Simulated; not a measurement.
# TaH3Br: from a guess to a relaxed structure

Aim: relax a trial structure of TaH3Br and see where it ends.

Program: an electronic-structure code. Level of theory: DFT PBE, scalar-relativistic, plane waves, PAW. These are calculated values, not measurements.

## (1) Starting point

Symmetry: Pm-3m, No. 221, cubic system. Conventional cell: a = 4.062 Å, b = 4.062 Å, c = 4.062 Å, α = 90.00°, β = 90.00°, γ = 90.00°. Around Ta (site symmetry m-3m) lie 6 H at 2.03 Å. Around H (site symmetry 4/mmm) lie 2 Ta at 2.03 Å. Around Br (site symmetry m-3m) lie 12 H at 2.87 Å.

Coordinates:

```
CELL_PARAMETERS angstrom
4.06202 0.00000 0.00000
0.00000 4.06202 0.00000
0.00000 0.00000 4.06202
ATOMIC_POSITIONS crystal
Ta 0.00000 0.00000 0.00000
H 0.50000 0.00000 0.00000
H 0.00000 0.50000 0.00000
H 0.00000 0.00000 0.50000
Br 0.50000 0.50000 0.50000
```

Recipe of the guess: species swapped into a database cell of SrHfO3 (Pm-3m, No. 221), with Br on the Sr sites, Ta on the Hf sites and H on the O sites. Its size is a rough estimate.

## (2) A first look at the guess

Contents of input.yaml:

```yaml
crystal:
  lattice:
    - [4.06202302, 0.0, 0.0]
    - [0.0, 4.06202302, 0.0]
    - [0.0, 0.0, 4.06202302]
  atoms:
    - { symbol: Ta, position: [0.0, 0.0, 0.0] }
    - { symbol: H, position: [0.5, 0.0, 0.0] }
    - { symbol: H, position: [0.0, 0.5, 0.0] }
    - { symbol: H, position: [0.0, 0.0, 0.5] }
    - { symbol: Br, position: [0.5, 0.5, 0.5] }
basis:
  ecutwfc: 420
kpoints:
  mp_grid: { grid: [4, 4, 4] }
hamiltonian:
  xc: pbe
scf:
  occupations: { method: gaussian, width: 0.1 }
  lower_state_search: "off"
output:
  forces: true
  stress: true
  eigenvalues: true
```

Started as:

```sh
> dft run input.yaml --threads 1 --pin off --max-ram 2560MiB --backend cpu --events-out ev --progress --plain --runs-dir out
```

The log of the run (excerpt; [...] marks lines left out):

```text
[...]
SCF converged after 6 iterations
Free energy (F): -12760.399972 eV
[...]
E sigma→0 (E₀):  -12760.394249 eV
Entropy (-TS):   -0.011445 eV (-2.289 meV/atom)
Fermi energy:    7.105356 eV
[...]
--- Forces (eV/Å), atoms counted from 1 ---
  atom   1  Ta    -0.00000000    -0.00000000    -0.00000000
  atom   2  H      0.00000000    -0.00000000     0.00000000
  atom   3  H      0.00000000    -0.00000000     0.00000000
  atom   4  H      0.00000000     0.00000000    -0.00000000
  atom   5  Br     0.00000000    -0.00000000    -0.00000000
[...]
--- Stress (GPa, compression-positive) ---
      -11.997765       0.000000       0.000000
        0.000000     -11.997765       0.000000
        0.000000       0.000000     -11.997765
  P = ⅓ Tr σ = -11.9978 GPa (-119.978 kbar)
--- Band table (eV; the first three rows and the last of 10) ---
  k-point 0: bands = ["-62.9014", "-29.2228", "-29.2228", "-29.2228", "-8.1739", "0.7166", "1.9787", "1.9787", "4.3100", "4.3100", "4.3100", "7.5092", "7.5092", "7.5092", "14.0451", "14.0451", "14.6945"]
[...]
```

It took 4 s on 1 thread of Intel Xeon at 2.50GHz (Skylake/Cascade Lake), shared host; peak memory 0.32 GiB.

From the probe: pressure -12.0 GPa, largest force 0.00 eV/Å, gap on this mesh none (metal). A cheap, loose relaxation comes first.

## (3) Spin check on a coarse mesh

input.yaml: that of step 2 with these lines changed.

```diff
@@ -6,3 +6,3 @@
   atoms:
-    - { symbol: Ta, position: [0.0, 0.0, 0.0] }
+    - { symbol: Ta, position: [0.0, 0.0, 0.0], spin: 1.0 }
     - { symbol: H, position: [0.5, 0.0, 0.0] }
@@ -24 +24,4 @@
   eigenvalues: true
+  populations: true
+magnetization:
+  spin_polarized: true
```

Started as:

```sh
> dft run input.yaml --threads 1 --pin off --max-ram 2560MiB --backend cpu --events-out ev --progress --plain --runs-dir out
```

The log of the run (excerpt; [...] marks lines left out):

```text
[...]
SCF converged after 14 iterations
Magnetization: 0.9057 μB (11.9528 up, 11.0472 down)
Absolute magnetization: 1.1863 μB (∫|ρ↑−ρ↓|, with the PAW one-centre terms)
Spin contamination: 0.0269 ħ² per cell (⟨S²⟩ above its minimum at these occupations)
[...]
  k-point 0 ↑: bands = ["-62.9982", "-29.4016", "-29.4016", "-29.4016", "-8.1368", "0.6379", "1.9422", "1.9422", "4.3300", "4.3300", "4.3300", "7.1158", "7.1158", "7.1158", "13.9893", "13.9893", "14.5163"]
[...]
--- Löwdin populations: 5 sites ---
  site symbol       q [e]    m [muB]
     0     Ta     11.9351     1.0866
     1      H      1.2787    -0.0249
     2      H      1.2787    -0.0249
     3      H      1.2787    -0.0249
     4     Br      7.1380    -0.1148
  spilling = 0.003950 (of n_electrons = 23.000000)
```

Run time: 11 s. Hardware: 1 thread of Intel Xeon at 2.50GHz (Skylake/Cascade Lake), shared host; peak memory 0.33 GiB.

Site by site:

```csv
atom,moment in the atom's sphere (μB),Löwdin electrons
Ta1,0.41,11.94
H2,-0.01,1.28
H3,-0.01,1.28
H4,-0.01,1.28
Br5,-0.09,7.14
```

The same cell is solved with trial moments on Ta. The largest site moment that stays is 0.41 μB and the cell's total 0.91 μB. The workflow keeps spin only above 0.25 μB on a site, so spin is kept from here on.

(Continued in part 2 of 3.)
